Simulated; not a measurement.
# Hf2NbF: what a guessed cell relaxes into, part 3 of 3

The task: take a trial cell of Hf2NbF to zero force and stress.

DFT PBE, scalar-relativistic, plane waves, PAW.

### Step 4. Full relaxation

The end of the coarse run is made exact in the group found at a tolerance of 0.06 Å and reduced to its primitive cell.

The input, input.yaml:

```yaml
crystal:
  lattice:
    - [2.6128692014, 1.5085407368, 3.3400329026]
    - [-2.6128692014, 1.5085407368, 3.3400329026]
    - [0.0, -3.0170814736, 3.3400329026]
  atoms:
    - { symbol: Hf, position: [0.7893792468, 0.7893792468, 0.7893792468] }
    - { symbol: Hf, position: [0.2106207532, 0.2106207532, 0.2106207532] }
    - { symbol: Nb, position: [0.5, 0.5, 0.5] }
    - { symbol: F, position: [0.0, 0.0, 0.0] }
basis:
  ecutwfc: 420
kpoints:
  mp_grid: { grid: [12, 12, 12] }
hamiltonian:
  xc: pbe
scf:
  occupations: { method: gaussian, width: 0.1 }
output:
  forces: true
  stress: true
  eigenvalues: true
  write_density: true
  write_potential: true
  elf: true
  volumetric_format: npy
relax:
  adjacent_minimum: "off"
  f_tol: 0.01
  max_steps: 80
  cell: { stress_tol: 0.05 }
```

On the command line:

```bash
$ dft run input.yaml --threads 1 --pin off --max-ram 2560MiB --backend cpu --events-out ev --progress --plain --runs-dir out
```

Standard output:

```text
Warning: RAYON_NUM_THREADS=1 ignored (pool sized by the plan → 1); use --threads N
[... 10 set-up lines as earlier in the session ...]
Crystal: 4 atoms, lattice volume = 78.991 Å³
Basis set: ecut = 420 eV, 1571 PW (Γ), exchange–correlation on 64×64×64 points (8 copies of the dense FFT grid, shifted against one another)
Bands: 44, of which v1, the nominal top of the filled ones, is band 36 counted from 1 (35 counted from 0)
[... 2 set-up lines as earlier in the session ...]
k-points: 189 of 1728
[... 10 set-up lines as earlier in the session ...]
SCF iter   1: F=—  HF=-36801.051420 eV  |F-HF|=—  |Δ(HF+E_count)|=         —  Δρ=9.00e-3  dr2=1.61e-1  ethr=1.77e-3  ⟨swp⟩=5.2  Hψ=25953  notcnv=0
preconditioner: auto → Kerker (q_TF=auto, 2.686 Å⁻¹)  [metal: Δε(μ)=0.006 eV  Ē_g=17.273 eV  σ=0.100 eV  W_gap=0.03  n_scr=20 (ndim 8)  ℏωp=33.9 eV  f_vac=0.000  D(μ)=4.70/eV (n_scr^D=50)]
SCF iter   2: F=—  HF=-36801.036877 eV  |F-HF|=—  |Δ(HF+E_count)|=   1.45e-2  Δρ=5.40e-3  dr2=6.01e-2  ethr=2.23e-4  ⟨swp⟩=1.0  Hψ=9828  notcnv=0  defer=1
SCF iter   3: F=—  HF=-36801.027465 eV  |F-HF|=—  |Δ(HF+E_count)|=   9.41e-3  Δρ=1.30e-3  dr2=2.21e-3  ethr=8.35e-5  ⟨swp⟩=2.0  Hψ=9125  notcnv=0  defer=1
SCF iter   4: F=—  HF=-36801.027096 eV  |F-HF|=—  |Δ(HF+E_count)|=   3.69e-4  Δρ=5.14e-4  dr2=3.04e-4  ethr=3.08e-6  ⟨swp⟩=2.0  Hψ=14136  notcnv=0  defer=1
SCF iter   5: F=—  HF=-36801.026938 eV  |F-HF|=—  |Δ(HF+E_count)|=   1.58e-4  Δρ=2.43e-4  dr2=7.58e-5  ethr=4.23e-7  ⟨swp⟩=2.0  Hψ=14721  notcnv=0  defer=1
SCF iter   6: F=—  HF=-36801.026926 eV  |F-HF|=—  |Δ(HF+E_count)|=   1.14e-5  Δρ=1.23e-4  dr2=1.08e-5  ethr=1.05e-7  ⟨swp⟩=2.0  Hψ=12228  notcnv=0  defer=37
SCF iter   7: F=—  HF=-36801.026924 eV  |F-HF|=—  |Δ(HF+E_count)|=   2.09e-6  Δρ=3.48e-5  dr2=1.44e-6  ethr=1.50e-8  ⟨swp⟩=2.1  Hψ=11993  notcnv=0  defer=38
SCF iter   8: F=-36801.026924 eV  HF=-36801.026924 eV  |F-HF|=2.14e-8  |Δ(HF+E_count)|=   1.73e-7  Δρ=8.42e-6  dr2=7.35e-8  ethr=1.39e-10  ⟨swp⟩=11.1  Hψ=57972  notcnv=0
SCF 1 converged in 8 iterations: F = -36801.026924 eV  dr2 = 7.35e-8
relax step   1: F+E_penalty+E_count = -36801.02692402 eV  Δ(F+E_penalty+E_count) = +0.000e0 eV  max|allowed force component| = 3.314e-2 eV/Å  Δτ_max = 0.0000 Å  P = +0.017 GPa  Ω = 78.991 Å³  (8 SCF iters, dr2 threshold 1.00e-7 eV, accepted)
Crystal: 4 atoms, lattice volume = 78.866 Å³
[... 2 set-up lines as earlier in the session ...]
iter 1 solved again at ethr=9.94e-7 eV; its pass at ethr=3.10e-3 eV (dr2=7.16e-4 eV) is discarded
SCF iter   1: F=—  HF=-36801.027290 eV  |F-HF|=—  |Δ(HF+E_count)|=         —  Δρ=7.80e-4  dr2=7.21e-4  ethr=9.94e-7  ⟨swp⟩=1.3  Hψ=28212  notcnv=0
preconditioner: auto → Kerker (q_TF=auto, 2.687 Å⁻¹)  [metal: Δε(μ)=0.007 eV  Ē_g=17.284 eV  σ=0.100 eV  W_gap=0.04  n_scr=20 (ndim 8)  ℏωp=34.0 eV  f_vac=0.000  D(μ)=4.98/eV (n_scr^D=50)]
SCF iter   2: F=—  HF=-36801.027196 eV  |F-HF|=—  |Δ(HF+E_count)|=   9.43e-5  Δρ=3.76e-4  dr2=2.17e-4  ethr=9.94e-7  ⟨swp⟩=1.0  Hψ=8318  notcnv=0
SCF iter   3: F=—  HF=-36801.027150 eV  |F-HF|=—  |Δ(HF+E_count)|=   4.51e-5  Δρ=7.71e-5  dr2=1.19e-5  ethr=3.01e-7  ⟨swp⟩=2.0  Hψ=9327  notcnv=0
SCF iter   4: F=—  HF=-36801.027166 eV  |F-HF|=—  |Δ(HF+E_count)|=   1.55e-5  Δρ=3.69e-5  dr2=1.89e-6  ethr=1.65e-8  ⟨swp⟩=3.0  Hψ=15242  notcnv=0
SCF iter   5: F=—  HF=-36801.027166 eV  |F-HF|=—  |Δ(HF+E_count)|=   2.29e-7  Δρ=2.12e-5  dr2=3.82e-7  ethr=2.63e-9  ⟨swp⟩=2.0  Hψ=15110  notcnv=0
SCF iter   6: F=-36801.027165 eV  HF=-36801.027165 eV  |F-HF|=2.42e-9  |Δ(HF+E_count)|=   5.92e-7  Δρ=9.42e-6  dr2=4.97e-8  ethr=9.53e-11  ⟨swp⟩=6.1  Hψ=58577  notcnv=0
SCF 2 converged in 6 iterations: F = -36801.027165 eV  dr2 = 4.97e-8
relax step   2: F+E_penalty+E_count = -36801.02716516 eV  Δ(F+E_penalty+E_count) = -2.411e-4 eV  max|allowed force component| = 1.320e-2 eV/Å  Δτ_max = 0.0036 Å  P = +0.107 GPa  Ω = 78.866 Å³  energy of the carried Pulay correction = +1.485e-4 eV  (6 SCF iters, dr2 threshold 6.86e-8 eV, accepted)
Crystal: 4 atoms, lattice volume = 78.975 Å³
iter 1 solved again at ethr=1.20e-7 eV; its pass at ethr=3.10e-3 eV (dr2=8.63e-5 eV) is discarded
SCF iter   1: F=—  HF=-36801.027049 eV  |F-HF|=—  |Δ(HF+E_count)|=         —  Δρ=3.40e-4  dr2=7.95e-5  ethr=1.20e-7  ⟨swp⟩=2.1  Hψ=35432  notcnv=0
preconditioner: auto → Kerker (q_TF=auto, 2.687 Å⁻¹)  [metal: Δε(μ)=0.005 eV  Ē_g=17.281 eV  σ=0.100 eV  W_gap=0.03  n_scr=20 (ndim 8)  ℏωp=33.9 eV  f_vac=0.000  D(μ)=5.03/eV (n_scr^D=50)]
SCF iter   2: F=—  HF=-36801.027055 eV  |F-HF|=—  |Δ(HF+E_count)|=   5.41e-6  Δρ=2.01e-4  dr2=3.37e-5  ethr=1.10e-7  ⟨swp⟩=1.1  Hψ=8331  notcnv=0
SCF iter   3: F=—  HF=-36801.027046 eV  |F-HF|=—  |Δ(HF+E_count)|=   8.25e-6  Δρ=5.11e-5  dr2=4.27e-6  ethr=4.68e-8  ⟨swp⟩=2.3  Hψ=10884  notcnv=0
SCF iter   4: F=—  HF=-36801.027045 eV  |F-HF|=—  |Δ(HF+E_count)|=   1.16e-6  Δρ=3.21e-5  dr2=1.39e-6  ethr=5.93e-9  ⟨swp⟩=2.1  Hψ=14958  notcnv=0
iter 5 did not close the SCF: its close was put off for the readings that it lacked (scf_convergence_deferred on its scf_iter line)
SCF iter   5: F=-36801.027045 eV  HF=-36801.027045 eV  |F-HF|=1.12e-7  |Δ(HF+E_count)|=   3.95e-7  Δρ=1.36e-5  dr2=1.55e-7  ethr=1.93e-9  ⟨swp⟩=2.0  Hψ=12530  notcnv=0
SCF iter   6: F=-36801.027045 eV  HF=-36801.027045 eV  |F-HF|=5.11e-9  |Δ(HF+E_count)|=   4.53e-8  Δρ=3.91e-6  dr2=1.28e-8  ethr=2.15e-10  ⟨swp⟩=6.1  Hψ=54748  notcnv=0
SCF 3 converged in 6 iterations: F = -36801.027045 eV  dr2 = 1.28e-8
relax step   3: F+E_penalty+E_count = -36801.02704487 eV  Δ(F+E_penalty+E_count) = +1.203e-4 eV  max|allowed force component| = 1.725e-2 eV/Å  Δτ_max = 0.0025 Å  P = -0.143 GPa  Ω = 78.975 Å³  energy of the carried Pulay correction = +1.908e-5 eV  (6 SCF iters, dr2 threshold 1.97e-7 eV, accepted)
Crystal: 4 atoms, lattice volume = 78.892 Å³
iter 1 solved again at ethr=8.74e-8 eV; its pass at ethr=3.10e-3 eV (dr2=6.29e-5 eV) is discarded
SCF iter   1: F=—  HF=-36801.027205 eV  |F-HF|=—  |Δ(HF+E_count)|=         —  Δρ=2.42e-4  dr2=5.98e-5  ethr=8.74e-8  ⟨swp⟩=2.2  Hψ=34687  notcnv=0
preconditioner: auto → Kerker (q_TF=auto, 2.687 Å⁻¹)  [metal: Δε(μ)=0.007 eV  Ē_g=17.284 eV  σ=0.100 eV  W_gap=0.04  n_scr=20 (ndim 8)  ℏωp=34.0 eV  f_vac=0.000  D(μ)=5.02/eV (n_scr^D=50)]
SCF iter   2: F=—  HF=-36801.027212 eV  |F-HF|=—  |Δ(HF+E_count)|=   7.87e-6  Δρ=1.32e-4  dr2=2.06e-5  ethr=8.30e-8  ⟨swp⟩=2.0  Hψ=8509  notcnv=0
SCF iter   3: F=—  HF=-36801.027207 eV  |F-HF|=—  |Δ(HF+E_count)|=   5.86e-6  Δρ=3.84e-5  dr2=2.76e-6  ethr=2.86e-8  ⟨swp⟩=2.0  Hψ=9234  notcnv=0
SCF iter   4: F=—  HF=-36801.027206 eV  |F-HF|=—  |Δ(HF+E_count)|=   6.29e-7  Δρ=1.90e-5  dr2=5.18e-7  ethr=3.83e-9  ⟨swp⟩=2.0  Hψ=13200  notcnv=0
iter 5 did not close the SCF: its close was put off for the readings that it lacked (scf_convergence_deferred on its scf_iter line)
SCF iter   5: F=-36801.027206 eV  HF=-36801.027206 eV  |F-HF|=1.33e-7  |Δ(HF+E_count)|=   1.69e-7  Δρ=8.93e-6  dr2=9.86e-8  ethr=7.20e-10  ⟨swp⟩=2.7  Hψ=16300  notcnv=0
SCF iter   6: F=-36801.027206 eV  HF=-36801.027206 eV  |F-HF|=3.40e-9  |Δ(HF+E_count)|=   5.09e-8  Δρ=2.75e-6  dr2=8.16e-9  ethr=1.37e-10  ⟨swp⟩=5.4  Hψ=52999  notcnv=0
SCF 4 converged in 6 iterations: F = -36801.027206 eV  dr2 = 8.16e-9
relax step   4: F+E_penalty+E_count = -36801.02720566 eV  Δ(F+E_penalty+E_count) = -1.608e-4 eV  max|allowed force component| = 4.458e-4 eV/Å  Δτ_max = 0.0014 Å  P = +0.005 GPa  Ω = 78.892 Å³  energy of the carried Pulay correction = +1.174e-4 eV  (6 SCF iters, dr2 threshold 1.21e-7 eV, accepted)
Initial wavefunctions: pseudopotential atomic-orbital guess (no wavefunctions were taken with the density)
iter 1 solved again at ethr=6.66e-8 eV; its pass at ethr=3.10e-3 eV (dr2=4.79e-5 eV) is discarded
SCF iter   1: F=—  HF=-36801.027067 eV  |F-HF|=—  |Δ(HF+E_count)|=         —  Δρ=8.75e-6  dr2=2.01e-8  ethr=6.66e-8  ⟨swp⟩=3.1  Hψ=48192  notcnv=0
preconditioner: auto → Kerker (q_TF=auto, 2.687 Å⁻¹)  [metal: Δε(μ)=0.006 eV  Ē_g=17.284 eV  σ=0.100 eV  W_gap=0.03  n_scr=20 (ndim 8)  ℏωp=34.0 eV  f_vac=0.000  D(μ)=5.02/eV (n_scr^D=50)]
SCF iter   2: F=—  HF=-36801.027086 eV  |F-HF|=—  |Δ(HF+E_count)|=   1.96e-5  Δρ=4.42e-6  dr2=6.85e-9  ethr=2.78e-11  ⟨swp⟩=3.0  Hψ=19362  notcnv=0
SCF iter   3: F=—  HF=-36801.027086 eV  |F-HF|=—  |Δ(HF+E_count)|=   1.11e-9  Δρ=2.34e-6  dr2=2.21e-9  ethr=9.51e-12  ⟨swp⟩=3.0  Hψ=16750  notcnv=0
SCF iter   4: F=—  HF=-36801.027086 eV  |F-HF|=—  |Δ(HF+E_count)|=  6.84e-10  Δρ=5.08e-7  dr2=3.54e-10  ethr=3.07e-12  ⟨swp⟩=2.0  Hψ=12524  notcnv=0
SCF iter   5: F=—  HF=-36801.027086 eV  |F-HF|=—  |Δ(HF+E_count)|=  4.37e-11  Δρ=3.21e-7  dr2=1.40e-10  ethr=1.00e-12  ⟨swp⟩=2.7  Hψ=15202  notcnv=0
SCF iter   6: F=-36801.027086 eV  HF=-36801.027086 eV  |F-HF|=2.91e-11  |Δ(HF+E_count)|=    0.00e0  Δρ=7.01e-8  dr2=5.17e-12  ethr=1.00e-12  ⟨swp⟩=4.8  Hψ=39604  notcnv=0
SCF 5 converged in 6 iterations: F = -36801.027086 eV  dr2 = 5.17e-12
relax step   5: F+E_penalty+E_count = -36801.02708621 eV  Δ(F+E_penalty+E_count) = +1.195e-4 eV  max|allowed force component| = 3.671e-4 eV/Å  Δτ_max = 0.0000 Å  P = +0.002 GPa  Ω = 78.892 Å³  stress off target by 2.00e-2 GPa  SCF on the basis re-selected at this cell (its energy is not comparable with the rows above)  (6 SCF iters)
basis re-selected at this cell: Δ(F+E_penalty+E_count) = +1.195e-4 eV, ΔP = -0.002 GPa vs the last step (what re-selecting the basis moved, of the pressure what is left beyond the Pulay correction that the steps carried, after the strain that the cell walked since its last selection, with what the two solves' SCF thresholds leave and, on support functions, any second-order correction that the steps lacked; it is no measure of the basis error at this ecutwfc). This SCF's stress stands 2.00e-2 GPa from its target on what of the cell is left free (relax.cell.stress_tol is 5.00e-2 GPa) and its largest allowed force component is 3.67e-4 eV/Å (relax.f_tol is 1.00e-2 eV/Å): within both
SCF converged after 6 iterations
Free energy (F): -36801.027086 eV
Harris-Foulkes:  -36801.027086 eV  (|F-HF|=2.91e-11)
Internal energy: -36801.002008 eV  (E = F + TS)
E sigma→0 (E₀):  -36801.014547 eV
Entropy (-TS):   -0.025078 eV (-6.270 meV/atom)
Fermi energy:    15.799582 eV
--- Per-component energies (eV) ---
  E_band       = -221.952062
  E_kinetic    = 1446.223547
  E_local      = -12766.708907  (includes V_loc(G=0)·N_el)
  E_nonlocal   = -2292.646437
  E_hartree    = 5782.021413
  E_xc         = -852.584812
  E_vxc        = -843.648478  (∫ρ·V_xc dr)
  E_paw        = -17129.399769  (= ΣΔE_a)
  E_vpaw       = 2670.783366  (= ΣTr[D̂ρ^β])
  E_aug_tail   = 0.002051  (compensation charges beyond the density's cutoff)
  E_ewald      = -10987.909093
  E_smearing   = -0.025078  (= −TS)
  E_closure    = -0.000000  (closes the sum)
  Σ components = -36801.027086   (vs F -36801.027086, Δ=0.00e0)
--- Forces (eV/Å), atoms counted from 1 ---
  atom   1  Hf    -0.00000000    -0.00000000    -0.00036706
  atom   2  Hf     0.00000000     0.00000000     0.00036706
  atom   3  Nb     0.00000000     0.00000000    -0.00000000
  atom   4  F      0.00000000     0.00000000     0.00000000
  max |Σ_I F_I| component: 9.25e-18 eV/Å
--- Stress (GPa, compression-positive) ---
        0.013160      -0.000000       0.000000
       -0.000000       0.013160       0.000000
        0.000000       0.000000      -0.019995
  P = ⅓ Tr σ = 0.0021 GPa (0.021 kbar)
--- Band table (eV; the first three rows and the last of 189) ---
  k-point 0: bands = ["-46.4476", "-46.4120", "-38.2730", "-15.3285", "-15.2377", "-15.2021", "-15.2021", "-14.9979", "-14.9979", "-14.3374", "-14.3374", "-14.2886", "-9.0980", "3.5818", "3.5883", "3.5912", "3.5986", "3.5986", "3.6017", "3.6017", "3.6175", "3.6175", "3.6236", "3.6236", "3.6259", "3.6294", "3.6298", "8.0448", "9.1022", "9.1022", "10.3677", "14.3067", "14.3067", "14.7742", "15.6765", "15.6765", "15.9336", "15.9336", "17.6277", "17.6277", "19.0407", "19.4750", "19.4750", "20.4831"]
  k-point 1: bands = ["-46.4471", "-46.4125", "-38.2730", "-15.3361", "-15.2353", "-15.2093", "-15.2052", "-14.9901", "-14.9858", "-14.3437", "-14.3377", "-14.2884", "-9.0959", "3.5814", "3.5886", "3.5915", "3.5986", "3.5989", "3.6018", "3.6020", "3.6170", "3.6173", "3.6233", "3.6238", "3.6259", "3.6289", "3.6299", "8.0386", "9.0750", "9.0953", "10.5091", "14.3340", "14.3623", "14.7945", "15.4607", "15.5319", "15.9971", "16.0991", "17.5097", "17.6402", "18.9513", "19.3632", "19.5833", "20.4265"]
  k-point 2: bands = ["-46.4454", "-46.4141", "-38.2731", "-15.3540", "-15.2367", "-15.2267", "-15.2003", "-14.9711", "-14.9631", "-14.3590", "-14.3384", "-14.2876", "-9.0902", "3.5802", "3.5895", "3.5923", "3.5988", "3.5996", "3.6020", "3.6027", "3.6158", "3.6167", "3.6221", "3.6239", "3.6257", "3.6277", "3.6306", "8.0224", "9.0301", "9.0766", "10.8824", "14.4062", "14.5018", "14.8416", "15.1252", "15.3471", "15.9330", "16.3544", "17.2122", "17.7202", "18.5861", "19.2117", "19.8511", "20.2582"]
  k-point 188: bands = ["-46.4451", "-46.4136", "-38.2734", "-15.4790", "-15.1909", "-15.1909", "-15.1689", "-15.0637", "-15.0637", "-14.2919", "-14.2919", "-14.2576", "-9.0279", "3.5705", "3.5895", "3.5921", "3.5921", "3.5934", "3.6028", "3.6028", "3.6114", "3.6201", "3.6201", "3.6239", "3.6239", "3.6280", "3.6429", "7.9727", "9.2118", "9.2118", "12.4149", "15.1830", "15.6071", "15.6071", "15.6771", "15.6771", "15.8964", "16.6444", "16.6444", "16.8308", "16.8308", "18.0158", "18.0158", "19.0902"]
--- Relaxed structure (4 steps of the walk, 4 accepted, 1 SCFs on fresh bases) ---
  F+E_penalty+E_count = -36801.02708621 eV   max|allowed force component| = 3.671e-4 eV/Å   (the final SCF, on the basis selected at the relaxed cell)
  cell:  # Å, volume = 78.8923 Å³
    - [2.611069061103761, 1.5075014253009595, 3.3404685631446935]
    - [-2.611069061103761, 1.5075014253009595, 3.3404685631446935]
    - [-2.700251423472487e-34, -3.0150028506019195, 3.3404685631446935]
  atoms:
    - { symbol: Hf, position: [0.7889136716481132, 0.7889136716481132, 0.7889136716481132] }
    - { symbol: Hf, position: [0.21108632835188698, 0.21108632835188698, 0.21108632835188698] }
    - { symbol: Nb, position: [0.49999999999999994, 0.49999999999999994, 0.49999999999999994] }
    - { symbol: F, position: [-1.082027437156402e-20, -1.0820274371564029e-20, -1.0820274371564014e-20] }
```

Run time: 3.4 min. Hardware: 1 thread of Arm Neoverse V1, shared host; peak memory 0.72 GiB.

Step by step:

| step | E - E(step 1) (eV/cell) | largest force component (eV/Å) | pressure (GPa) | volume (Å³) |
| --- | --- | --- | --- | --- |
| 1 | 0.0000 | 0.0331 | 0.02 | 78.99 |
| 2 | -0.0002 | 0.0132 | 0.11 | 78.87 |
| 3 | -0.0001 | 0.0173 | -0.14 | 78.97 |
| 4 | -0.0003 | 0.0004 | 0.00 | 78.89 |
| 5 | -0.0002 | 0.0004 | 0.00 | 78.89 |

Step 1 is the start. Step 5 repeats the geometry before it on a plane-wave basis chosen anew for that cell, so its energy need not be comparable with the rows above.

Lengths and angles in the start's conventional setting:

|  | before | after | change |
| --- | --- | --- | --- |
| a (Å) | 5.226 | 5.222 | -0.1 % |
| b (Å) | 5.226 | 5.222 | -0.1 % |
| c (Å) | 10.020 | 10.021 | 0.0 % |
| volume (Å³/atom) | 19.75 | 19.72 | -0.1 % |
| shortest distance (Å) | 2.110 | 2.115 | +0.2 % |
| space group (0.01 Å) | R-3m | R-3m | same |

The run keeps the 12 symmetry operations of the start, so it could not have lowered the symmetry.

Axes a, b and c in the maps are those of this run's conventional cell (a, b, c = 5.222, 5.222, 10.021 Å).

Density in a lattice plane of the grid's cell (edges 5.22 and 10.02 Å, at 0.000 of the third edge), which holds Hf and Nb and F.

Ten even steps from '0' (0.08 e/Å³) to '9' (32.27 e/Å³):
```
100000000000
000000000000
210000000001
940000000004
520000000002
000000000000
000000000000
000000000000
100000000000
110000000001
100000000000
000000000000
000000000000
000000000000
520000000002
940000000004
210000000001
000000000000
100000000000
410000000001
```
Columns run along the first of these edges and rows up along the second, over one cell in 12 and 20 even steps from the bottom left corner. Atoms in the plane (fractional): Hf at (0.00, 0.79), Hf at (1.00, 0.21), Nb at (1.00, 0.50), F at (0.00, 0.00).

ELF in the same plane.

Ten even steps from ' ' (0.07) to '@' (0.85):
```
@@%%--  ::++++++::  --%%
..    ::====--====::    
@@##..--**==--==**--..##
@@@@++::**==--==**::++@@
@@@@--..--::..::--..--@@
==::  ::::      ::::  ::
::----==::      ::==----
++--..----..  ..----..--
%%%%::::++--..--++::::%%
  %%**--**==--==**--**%%
%%%%::::++--..--++::::%%
++--..----..  ..----..--
::----==::      ::==----
==::  ::::      ::::  ::
@@@@--..--::..::--..--@@
@@@@++::**==--==**::++@@
@@##..--**==--==**--..##
..    ::====--====::    
@@%%--  ::++++++::  --%%
==@@**  ::**##**::  **@@
```
Columns run along the first of these edges and rows up along the second, over one cell in 12 and 20 even steps from the bottom left corner. Atoms in the plane (fractional): Hf at (0.00, 0.79), Hf at (1.00, 0.21), Nb at (1.00, 0.50), F at (0.00, 0.00).

Both are smooth fields of the valence electrons: close to the nuclei they are not physical.

Maxima of ELF outside the ion cores: 0.81 in the shell around F, 0.5 Å from F; 0.67 between the atoms, 1.9 Å from Hf.

### Step 5. A run with other settings

The input, input.yaml:

```yaml
crystal:
  lattice:
    - [2.6110690611, 1.5075014253, 3.3404685631]
    - [-2.6110690611, 1.5075014253, 3.3404685631]
    - [0.0, -3.0150028506, 3.3404685631]
  atoms:
    - { symbol: Hf, position: [0.7889136716, 0.7889136716, 0.7889136716] }
    - { symbol: Hf, position: [0.2110863284, 0.2110863284, 0.2110863284] }
    - { symbol: Nb, position: [0.5, 0.5, 0.5] }
    - { symbol: F, position: [0.0, 0.0, 0.0] }
basis:
  ecutwfc: 420
kpoints:
  mp_grid: { grid: [12, 12, 12] }
hamiltonian:
  xc: pbe
scf:
  occupations: { method: gaussian, width: 0.1 }
  max_iter: 75
output:
  forces: true
  eigenvalues: true
  stress: true
ecutwfc: 60
```

On the command line:

```bash
$ dft run input.yaml --threads 1 --pin off --max-ram 2560MiB --backend cpu --events-out ev --progress --plain --runs-dir out
```

Standard output:

```text
Error: YAML parse error: error: line 24 column 1: unknown field `ecutwfc`, expected one of crystal, accuracy, basis, kpoints, hamiltonian, magnetization, projection, total_charge, correlation, batch, efield, external_charges, scf, relax, neb, saddle, md, ramp, phonons, dielectric, real_time, elastic, magnetic_configurations, gw, evaluate, workflow, output, checkpoint, execution
  --> <input>:24:1
   |
22 |   eigenvalues: true
23 |   stress: true
24 | ecutwfc: 60
   | ^ unknown field `ecutwfc`, expected one of crystal, accuracy, basis, kpoints, hamiltonian, magnetization, projection, total_charge, correlation, batch, efield, external_charges, scf, relax, neb, saddle, md, ramp, phonons, dielectric, real_time, elastic, magnetic_configurations, gw, evaluate, workflow, output, checkpoint, execution
```

Run time: 0.02 s. Hardware: 1 thread of Arm Neoverse V1, shared host; peak memory 0.022 GiB.

### Step 6. Why it ended so

The run ended at the input check. Its message: «line 24 column 1: unknown field `ecutwfc`, expected one of crystal, accuracy, basis, kpoints, hamiltonian, magnetization, ...»

The suspect setting: ecutwfc is 60. The key belongs to a different code's input format, or to another block.

What to do: delete ecutwfc.

### Step 7. Results

This closing draws on all 3 parts. Changes of volume or cell count from the first structure of part 1.

```
                                                              quantity                                                                        value
                                symmetry at the end (tolerance 0.05 Å)                                                   space group R-3m (No. 166)
                                                     conventional cell  a = 5.222 Å, b = 5.222 Å, c = 10.021 Å, α = 90.00°, β = 90.00°, γ = 120.00°
                                                                volume                                                                19.72 Å³/atom
energy over the elements (uncorrected; H, N, O, F and Cl as molecules)                                                                -0.10 eV/atom
                                                       gap on the mesh                                                                 none (metal)
```

**Reading.** The space group R-3m (No. 166) is kept, and the volume per atom grows by 0.9 % from the first guess. A negative formation energy is needed for stability but isn't enough; other structures and compounds were not set against it here. No finished test with a distortion of lower symmetry is shown, so the end may be a saddle point. The runs treat Hf without spin-orbit coupling. Some metallic runs here have no spin polarisation while others do; where cell and settings agree, the difference is what magnetism gains. Where forces pass 15 eV/Å atoms stand far too close, the PAW spheres overlap strongly and those numbers are rough. Other magnetic orders were not searched.
